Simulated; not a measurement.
# MgCdF4: from a guess to a relaxed structure, part 3 of 4

Aim: relax a trial structure of MgCdF4 and see where it ends.

DFT PBE, scalar-relativistic, plane waves, PAW. The steps go on from the part before.

## Step 6: Full relaxation

The end of the coarse run is made exact in the group found at a tolerance of 0.06 Å and reduced to its primitive cell.

The input, input.yaml:

```yaml
crystal:
  lattice:
    - [5.1192530985, 0.0, 0.0]
    - [0.0, 5.1192530985, 0.0]
    - [0.0, 0.0, 2.8173949964]
  atoms:
    - { symbol: Mg, position: [0.5, 0.5, 0.5] }
    - { symbol: Cd, position: [0.0, 0.0, 0.5] }
    - { symbol: F, position: [0.7366062512, 0.7366062512, 0.0] }
    - { symbol: F, position: [0.2633937488, 0.2633937488, 0.0] }
    - { symbol: F, position: [0.2633937488, 0.7366062512, 0.0] }
    - { symbol: F, position: [0.7366062512, 0.2633937488, 0.0] }
basis:
  ecutwfc: 420
kpoints:
  mp_grid: { grid: [6, 6, 8] }
hamiltonian:
  xc: pbe
scf:
  occupations: { method: gaussian, width: 0.02 }
output:
  forces: true
  stress: true
  eigenvalues: true
  write_density: true
  write_potential: true
  elf: true
  volumetric_format: npy
relax:
  adjacent_minimum: "off"
  f_tol: 0.01
  max_steps: 80
  cell: { stress_tol: 0.05 }
```

Started as:

```console
dft run input.yaml --threads 1 --pin off --max-ram 2560MiB --backend cpu --events-out ev --progress --plain --runs-dir out
```

Output:

```text
Warning: RAYON_NUM_THREADS=1 ignored (pool sized by the plan → 1); use --threads N
Engine: dft, aarch64-unknown-linux-gnu
Pseudopotentials: kind: paw
Pseudopotential: Mg, paw, valence charge 10, recommended cutoff 420 eV (normal), Mg.paw
Pseudopotential: Cd, paw, valence charge 20, recommended cutoff 420 eV (normal), Cd.paw
Pseudopotential: F, paw, valence charge 7, recommended cutoff 420 eV (normal), F.paw
Functional definition: PBE
  parameter kappa = 0.804
  parameter beta = 0.06672455060314922
  exchange = pbe_x(kappa = kappa, mu = beta*pi^2/3)
  correlation = pbe_c(beta = beta)
Crystal: 6 atoms, lattice volume = 73.835 Å³
Basis set: ecut = 420 eV, 1457 PW (Γ), exchange–correlation on 72×72×40 points (8 copies of the dense FFT grid, shifted against one another)
Bands: 35, of which v1, the nominal top of the filled ones, is band 29 counted from 1 (28 counted from 0)
Symmetry: 16 space group operations
Space group: P4/mmm (ITA 123), of the structure as read, at distance tolerance 4.2e-5 Å
k-points: 50 of 288
Non-local potential: Mg, projectors of the file, l = 0: 3, l = 1: 2, l = 2: 1
Non-local potential: Cd, projectors of the file, l = 0: 3, l = 1: 2, l = 2: 2, l = 3: 1
Non-local potential: F, projectors of the file, l = 0: 2, l = 1: 2, l = 2: 1
PAW form: soft (Blöchl's): semilocal exchange-correlation on the pseudo side does not see the compensation charge
PAW one-centre angular grid: Mg, 110 points (default); XC on 64 Gauss nodes
PAW one-centre angular grid: Cd, 590 points (default); XC on 64 Gauss nodes
PAW one-centre angular grid: F, 110 points (default); XC on 64 Gauss nodes
Initial density: superposition of atomic densities (neutral atoms: chi_scale 0, normalization atom), corrected by the library's trained network
Initial wavefunctions: pseudopotential atomic-orbital guess
Functional: x = pbe(κ = 0.804, μ = 0.2195149727645171), c = pbe(β = 0.06672455060314922)
SCF iter   1: F=—  HF=-13415.722113 eV  |F-HF|=—  |Δ(HF+E_count)|=         —  Δρ=1.74e-3  dr2=1.41e-3  ethr=1.77e-3  ⟨swp⟩=6.1  Hψ=6919  notcnv=0
preconditioner: auto → Resta (q_TF=auto, 2.621 Å⁻¹)  ε∞=3.9  [insulator: Δε(μ)=2.617 eV  Ē_g=16.450 eV  σ=0.020 eV  W_gap=1.00  n_scr=22 (ndim 8)  ℏωp=28.0 eV  f_vac=0.134  D(μ)=0.00/eV (n_scr^D=0)  ε∞_Penn≈3.9]
SCF iter   2: F=—  HF=-13415.722303 eV  |F-HF|=—  |Δ(HF+E_count)|=   1.91e-4  Δρ=9.12e-4  dr2=4.92e-4  ethr=2.43e-6  ⟨swp⟩=3.1  Hψ=3868  notcnv=0  defer=69
SCF iter   3: F=—  HF=-13415.722479 eV  |F-HF|=—  |Δ(HF+E_count)|=   1.76e-4  Δρ=1.24e-4  dr2=9.79e-6  ethr=8.49e-7  ⟨swp⟩=2.0  Hψ=2685  notcnv=0  defer=69
SCF iter   4: F=—  HF=-13415.721999 eV  |F-HF|=—  |Δ(HF+E_count)|=   4.80e-4  Δρ=4.79e-5  dr2=1.76e-6  ethr=1.69e-8  ⟨swp⟩=2.0  Hψ=2908  notcnv=0  defer=69
SCF iter   5: F=—  HF=-13415.722001 eV  |F-HF|=—  |Δ(HF+E_count)|=   1.32e-6  Δρ=2.14e-5  dr2=3.32e-7  ethr=3.04e-9  ⟨swp⟩=2.0  Hψ=2819  notcnv=0  defer=69
SCF iter   6: F=-13415.722001 eV  HF=-13415.722001 eV  |F-HF|=4.89e-8  |Δ(HF+E_count)|=   1.91e-7  Δρ=8.46e-6  dr2=4.75e-8  ethr=1.72e-10  ⟨swp⟩=12.4  Hψ=12555  notcnv=0
SCF 1 converged in 6 iterations: F = -13415.722001 eV  dr2 = 4.75e-8
relax step   1: F+E_penalty+E_count = -13415.72200101 eV  Δ(F+E_penalty+E_count) = +0.000e0 eV  max|allowed force component| = 8.006e-4 eV/Å  Δτ_max = 0.0000 Å  P = +0.101 GPa  Ω = 73.835 Å³  (6 SCF iters, dr2 threshold 1.00e-7 eV, accepted)
Crystal: 6 atoms, lattice volume = 73.910 Å³
Initial density: handed on by an earlier stage of this run
Initial wavefunctions: those handed on with the density
iter 1 solved again at ethr=4.26e-8 eV; its pass at ethr=3.10e-3 eV (dr2=2.47e-5 eV) is discarded
SCF iter   1: F=—  HF=-13415.722174 eV  |F-HF|=—  |Δ(HF+E_count)|=         —  Δρ=2.11e-4  dr2=2.42e-5  ethr=4.26e-8  ⟨swp⟩=2.3  Hψ=7888  notcnv=0
preconditioner: auto → Resta (q_TF=auto, 2.620 Å⁻¹)  ε∞=3.9  [insulator: Δε(μ)=2.640 eV  Ē_g=16.445 eV  σ=0.020 eV  W_gap=1.00  n_scr=22 (ndim 8)  ℏωp=28.0 eV  f_vac=0.138  D(μ)=0.00/eV (n_scr^D=0)  ε∞_Penn≈3.9]
SCF iter   2: F=—  HF=-13415.721690 eV  |F-HF|=—  |Δ(HF+E_count)|=   4.84e-4  Δρ=1.11e-4  dr2=5.72e-6  ethr=4.18e-8  ⟨swp⟩=2.0  Hψ=2600  notcnv=0
SCF iter   3: F=—  HF=-13415.721689 eV  |F-HF|=—  |Δ(HF+E_count)|=   1.08e-6  Δρ=3.42e-5  dr2=8.82e-7  ethr=9.87e-9  ⟨swp⟩=2.7  Hψ=3079  notcnv=0
SCF iter   4: F=—  HF=-13415.721689 eV  |F-HF|=—  |Δ(HF+E_count)|=   6.64e-8  Δρ=1.28e-5  dr2=1.31e-7  ethr=1.52e-9  ⟨swp⟩=2.1  Hψ=2439  notcnv=0
SCF iter   5: F=-13415.721689 eV  HF=-13415.721689 eV  |F-HF|=1.70e-8  |Δ(HF+E_count)|=   1.87e-8  Δρ=5.03e-6  dr2=2.00e-8  ethr=1.15e-10  ⟨swp⟩=7.9  Hψ=10084  notcnv=0
SCF 2 converged in 5 iterations: F = -13415.721689 eV  dr2 = 2.00e-8
relax step   2: F+E_penalty+E_count = -13415.72168877 eV  Δ(F+E_penalty+E_count) = +3.122e-4 eV  max|allowed force component| = 1.674e-4 eV/Å  Δτ_max = 0.0003 Å  P = -0.003 GPa  Ω = 73.910 Å³  energy of the carried Pulay correction = -3.388e-4 eV  (5 SCF iters, dr2 threshold 6.70e-8 eV, accepted)
Crystal: 6 atoms, lattice volume = 73.898 Å³
iter 1 solved again at ethr=2.40e-9 eV; its pass at ethr=3.10e-3 eV (dr2=1.39e-6 eV) is discarded
SCF iter   1: F=—  HF=-13415.722248 eV  |F-HF|=—  |Δ(HF+E_count)|=         —  Δρ=8.05e-5  dr2=1.95e-6  ethr=2.40e-9  ⟨swp⟩=3.0  Hψ=8895  notcnv=0
preconditioner: auto → Resta (q_TF=auto, 2.620 Å⁻¹)  ε∞=3.9  [insulator: Δε(μ)=2.637 eV  Ē_g=16.445 eV  σ=0.020 eV  W_gap=1.00  n_scr=22 (ndim 8)  ℏωp=28.0 eV  f_vac=0.138  D(μ)=0.00/eV (n_scr^D=0)  ε∞_Penn≈3.9]
SCF iter   2: F=—  HF=-13415.721772 eV  |F-HF|=—  |Δ(HF+E_count)|=   4.75e-4  Δρ=4.07e-5  dr2=4.99e-7  ethr=2.40e-9  ⟨swp⟩=2.0  Hψ=2914  notcnv=0
SCF iter   3: F=—  HF=-13415.721772 eV  |F-HF|=—  |Δ(HF+E_count)|=   8.24e-9  Δρ=1.29e-5  dr2=7.51e-8  ethr=8.61e-10  ⟨swp⟩=2.6  Hψ=3152  notcnv=0
SCF iter   4: F=-13415.721772 eV  HF=-13415.721772 eV  |F-HF|=3.86e-9  |Δ(HF+E_count)|=   9.34e-9  Δρ=3.07e-6  dr2=6.44e-9  ethr=5.64e-11  ⟨swp⟩=7.8  Hψ=10068  notcnv=0
SCF 3 converged in 4 iterations: F = -13415.721772 eV  dr2 = 6.44e-9
relax step   3: F+E_penalty+E_count = -13415.72177219 eV  Δ(F+E_penalty+E_count) = -8.342e-5 eV  max|allowed force component| = 5.014e-4 eV/Å  Δτ_max = 0.0001 Å  P = +0.014 GPa  Ω = 73.898 Å³  energy of the carried Pulay correction = -2.760e-4 eV  (4 SCF iters, dr2 threshold 3.27e-8 eV, accepted)
Initial wavefunctions: pseudopotential atomic-orbital guess (no wavefunctions were taken with the density)
iter 1 solved again at ethr=1.24e-7 eV; its pass at ethr=3.10e-3 eV (dr2=7.17e-5 eV) is discarded
SCF iter   1: F=—  HF=-13415.722517 eV  |F-HF|=—  |Δ(HF+E_count)|=         —  Δρ=2.10e-5  dr2=6.70e-8  ethr=1.24e-7  ⟨swp⟩=3.7  Hψ=11684  notcnv=0
preconditioner: auto → Resta (q_TF=auto, 2.620 Å⁻¹)  ε∞=3.9  [insulator: Δε(μ)=2.638 eV  Ē_g=16.445 eV  σ=0.020 eV  W_gap=1.00  n_scr=22 (ndim 8)  ℏωp=28.0 eV  f_vac=0.138  D(μ)=0.00/eV (n_scr^D=0)  ε∞_Penn≈3.9]
SCF iter   2: F=—  HF=-13415.722049 eV  |F-HF|=—  |Δ(HF+E_count)|=   4.68e-4  Δρ=1.01e-5  dr2=3.36e-8  ethr=1.16e-10  ⟨swp⟩=3.0  Hψ=4106  notcnv=0
SCF iter   3: F=—  HF=-13415.722049 eV  |F-HF|=—  |Δ(HF+E_count)|=   3.03e-7  Δρ=5.74e-6  dr2=6.95e-9  ethr=5.79e-11  ⟨swp⟩=2.1  Hψ=2166  notcnv=0
SCF iter   4: F=—  HF=-13415.722050 eV  |F-HF|=—  |Δ(HF+E_count)|=   3.37e-7  Δρ=1.23e-6  dr2=5.89e-10  ethr=1.20e-11  ⟨swp⟩=2.0  Hψ=2800  notcnv=0
SCF iter   5: F=—  HF=-13415.722050 eV  |F-HF|=—  |Δ(HF+E_count)|=   2.96e-9  Δρ=4.97e-7  dr2=1.11e-10  ethr=1.02e-12  ⟨swp⟩=2.0  Hψ=2512  notcnv=0
SCF iter   6: F=-13415.722050 eV  HF=-13415.722050 eV  |F-HF|=4.18e-11  |Δ(HF+E_count)|=  2.24e-10  Δρ=2.57e-7  dr2=3.02e-11  ethr=1.00e-12  ⟨swp⟩=5.5  Hψ=7419  notcnv=0
SCF 4 converged in 6 iterations: F = -13415.722050 eV  dr2 = 3.02e-11
relax step   4: F+E_penalty+E_count = -13415.72204955 eV  Δ(F+E_penalty+E_count) = -2.774e-4 eV  max|allowed force component| = 5.393e-4 eV/Å  Δτ_max = 0.0000 Å  P = +0.021 GPa  Ω = 73.898 Å³  stress off target by 2.25e-2 GPa  SCF on the basis re-selected at this cell (its energy is not comparable with the rows above)  (6 SCF iters)
basis re-selected at this cell: Δ(F+E_penalty+E_count) = -2.774e-4 eV, ΔP = +0.008 GPa vs the last step (what re-selecting the basis moved, of the pressure what is left beyond the Pulay correction that the steps carried, after the strain that the cell walked since its last selection, with what the two solves' SCF thresholds leave and, on support functions, any second-order correction that the steps lacked; it is no measure of the basis error at this ecutwfc). This SCF's stress stands 2.25e-2 GPa from its target on what of the cell is left free (relax.cell.stress_tol is 5.00e-2 GPa) and its largest allowed force component is 5.39e-4 eV/Å (relax.f_tol is 1.00e-2 eV/Å): within both
SCF converged after 6 iterations
Free energy (F): -13415.722050 eV
Harris-Foulkes:  -13415.722050 eV  (|F-HF|=4.18e-11)
Internal energy: -13415.722050 eV  (E = F + TS)
E sigma→0 (E₀):  -13415.722050 eV
Fermi energy:    6.457651 eV
--- Per-component energies (eV) ---
  E_band       = -927.690992
  E_kinetic    = 1408.979331
  E_local      = -7178.758575  (includes V_loc(G=0)·N_el)
  E_nonlocal   = 425.508181
  E_hartree    = 2961.863535
  E_xc         = -524.838662
  E_vxc        = -667.973629  (∫ρ·V_xc dr)
  E_paw        = -5181.763070  (= ΣΔE_a)
  E_vpaw       = -839.181096  (= ΣTr[D̂ρ^β])
  E_aug_tail   = 0.008189  (compensation charges beyond the density's cutoff)
  E_ewald      = -5326.720978
  E_smearing   = -0.000000  (= −TS)
  E_closure    = -0.000000  (closes the sum)
  Σ components = -13415.722050   (vs F -13415.722050, Δ=0.00e0)
--- Forces (eV/Å), atoms counted from 1 ---
  atom   1  Mg     0.00000000     0.00000000     0.00000000
  atom   2  Cd     0.00000000     0.00000000     0.00000000
  atom   3  F      0.00053933     0.00053933     0.00000000
  atom   4  F     -0.00053933    -0.00053933     0.00000000
  atom   5  F     -0.00053933     0.00053933     0.00000000
  atom   6  F      0.00053933    -0.00053933     0.00000000
  max |Σ_I F_I| component: 2.17e-19 eV/Å
--- Stress (GPa, compression-positive) ---
        0.020730       0.000000       0.000000
        0.000000       0.020730       0.000000
        0.000000       0.000000       0.022467
  P = ⅓ Tr σ = 0.0213 GPa (0.213 kbar)
--- Band table (eV; the first three rows and the last of 50) ---
  k-point 0: bands = ["-94.5712", "-68.0909", "-55.7122", "-55.6360", "-55.6360", "-34.8360", "-34.8360", "-34.8346", "-16.1750", "-15.5273", "-15.5273", "-15.0738", "-2.0174", "-0.7857", "-0.5556", "-0.3974", "-0.3974", "0.0738", "1.6999", "1.6999", "2.1890", "3.2882", "3.9906", "3.9906", "4.0527", "4.3483", "4.3483", "4.4375", "5.0202", "7.7764", "14.4693", "14.5587", "14.5587", "16.5321", "17.4235"]
  k-point 1: bands = ["-94.5704", "-68.0901", "-55.7231", "-55.6351", "-55.6351", "-34.8443", "-34.8347", "-34.8347", "-16.1233", "-15.4993", "-15.4993", "-15.0389", "-1.7634", "-0.7318", "-0.6014", "-0.6014", "-0.5898", "0.1409", "1.9231", "1.9231", "2.2131", "2.7619", "3.6523", "3.6523", "3.8579", "4.3958", "4.3958", "4.4674", "5.0372", "8.3450", "14.4363", "15.0584", "15.0584", "16.6793", "17.3021"]
  k-point 2: bands = ["-94.5687", "-68.0881", "-55.7495", "-55.6328", "-55.6328", "-34.8676", "-34.8316", "-34.8316", "-15.9955", "-15.4306", "-15.4306", "-14.9531", "-1.1301", "-0.9781", "-0.9781", "-0.6951", "-0.5990", "0.2732", "1.8605", "2.2739", "2.2866", "2.2866", "3.0046", "3.0046", "3.5645", "4.4030", "4.4873", "4.4873", "5.0790", "9.4827", "14.3638", "16.2408", "16.2408", "16.7407", "16.9532"]
  k-point 49: bands = ["-94.5661", "-68.0854", "-55.7866", "-55.6296", "-55.6296", "-34.9006", "-34.8273", "-34.8273", "-15.4986", "-15.3547", "-15.3547", "-15.1473", "-1.2964", "-1.2964", "-1.0546", "-0.3874", "-0.2618", "1.7312", "1.7312", "1.9067", "2.0459", "2.3629", "2.4508", "3.2118", "3.2118", "3.5209", "4.0800", "4.0800", "4.2129", "12.4694", "14.0217", "15.6296", "15.6296", "15.7374", "17.3490"]
--- Relaxed structure (3 steps of the walk, 3 accepted, 1 SCFs on fresh bases) ---
  F+E_penalty+E_count = -13415.72204955 eV   max|allowed force component| = 5.393e-4 eV/Å   (the final SCF, on the basis selected at the relaxed cell)
  cell:  # Å, volume = 73.8976 Å³
    - [5.122253881876195, 0.0, 0.0]
    - [0.0, 5.122253881876195, 0.0]
    - [0.0, 0.0, 2.8164880501937724]
  atoms:
    - { symbol: Mg, position: [0.5000000000000001, 0.5000000000000001, 0.5] }
    - { symbol: Cd, position: [8.8245471851088e-22, 4.412273592554611e-22, 0.5] }
    - { symbol: F, position: [0.7365722045248627, 0.7365722045248627, 0.0] }
    - { symbol: F, position: [0.26342779547513756, 0.26342779547513756, 0.0] }
    - { symbol: F, position: [0.26342779547513756, 0.7365722045248627, 0.0] }
    - { symbol: F, position: [0.7365722045248627, 0.26342779547513756, 0.0] }
```

Wall time 29 s (1 thread of Arm Neoverse V1, shared host); peak memory 0.4 GiB.

Relaxation path:

| step | E - E(step 1) (eV/cell) | largest force component (eV/Å) | pressure (GPa) | volume (Å³) |
| --- | --- | --- | --- | --- |
| 1 | 0.0000 | 0.0008 | 0.10 | 73.83 |
| 2 | 0.0003 | 0.0002 | 0.00 | 73.91 |
| 3 | 0.0002 | 0.0005 | 0.01 | 73.90 |
| 4 | 0.0000 | 0.0005 | 0.02 | 73.90 |

Step 1 is the start. Step 4 repeats the geometry before it on a plane-wave basis chosen anew for that cell, so its energy need not be comparable with the rows above.

|  | before | after | change |
| --- | --- | --- | --- |
| a (Å) | 5.119 | 5.122 | +0.1 % |
| b (Å) | 5.119 | 5.122 | +0.1 % |
| c (Å) | 2.817 | 2.816 | 0.0 % |
| volume (Å³/atom) | 12.31 | 12.32 | +0.1 % |
| shortest distance (Å) | 2.218 | 2.218 | 0.0 % |
| space group (0.01 Å) | P4/mmm | P4/mmm | same |

The run keeps the 16 symmetry operations of the start, so it could not have lowered the symmetry.

Density in a lattice plane of the grid's cell (edges 5.12 and 5.12 Å, at 0.500 of the third edge), which holds Mg and Cd.

Ten even steps from ' ' (0.01 e/Å³) to '@' (29.52 e/Å³):
```
**++--..                                  ..--++
--::..                                      ..::
                                                
                                                
                                                
                                                
                                                
                      ......                    
                    ..==**==..                  
                    ::##@@##::                  
                    ..==**==..                  
                      ......                    
                                                
                                                
                                                
                                                
                                                
--::..                                      ..::
**++--..                                  ..--++
%%##==..                                  ..==##
```
Columns run along the first of these edges and rows up along the second, over one cell in 24 and 20 even steps from the bottom left corner. Atoms in the plane (fractional): Mg at (0.50, 0.50), Cd at (0.00, 0.00).

ELF in the same plane.

Values, 12 rows by 12 columns:
```
0.65 0.51 0.25 0.06 0.02 0.01 0.00 0.01 0.02 0.06 0.25 0.51
0.34 0.25 0.09 0.04 0.03 0.02 0.01 0.02 0.03 0.04 0.09 0.25
0.09 0.06 0.04 0.04 0.04 0.03 0.01 0.03 0.04 0.04 0.04 0.06
0.02 0.02 0.03 0.04 0.03 0.02 0.08 0.02 0.03 0.04 0.03 0.02
0.01 0.01 0.02 0.03 0.02 0.35 0.41 0.35 0.02 0.03 0.02 0.01
0.00 0.00 0.01 0.01 0.08 0.41 0.19 0.41 0.08 0.01 0.01 0.00
0.01 0.01 0.02 0.03 0.02 0.35 0.41 0.35 0.02 0.03 0.02 0.01
0.02 0.02 0.03 0.04 0.03 0.02 0.08 0.02 0.03 0.04 0.03 0.02
0.09 0.06 0.04 0.04 0.04 0.03 0.01 0.03 0.04 0.04 0.04 0.06
0.34 0.25 0.09 0.04 0.03 0.02 0.01 0.02 0.03 0.04 0.09 0.25
0.65 0.51 0.25 0.06 0.02 0.01 0.00 0.01 0.02 0.06 0.25 0.51
0.91 0.65 0.34 0.09 0.02 0.01 0.00 0.01 0.02 0.09 0.34 0.65
```
Columns run along the first of these edges and rows up along the second, over one cell in 12 and 12 even steps from the bottom left corner. Atoms in the plane (fractional): Mg at (0.50, 0.50), Cd at (0.00, 0.00).

Both are smooth fields of the valence electrons: close to the nuclei they are not physical.

Maxima of ELF outside the ion cores: 0.83 in the shell around F, 0.6 Å from F.

(Part 3 of 4 ends here.)
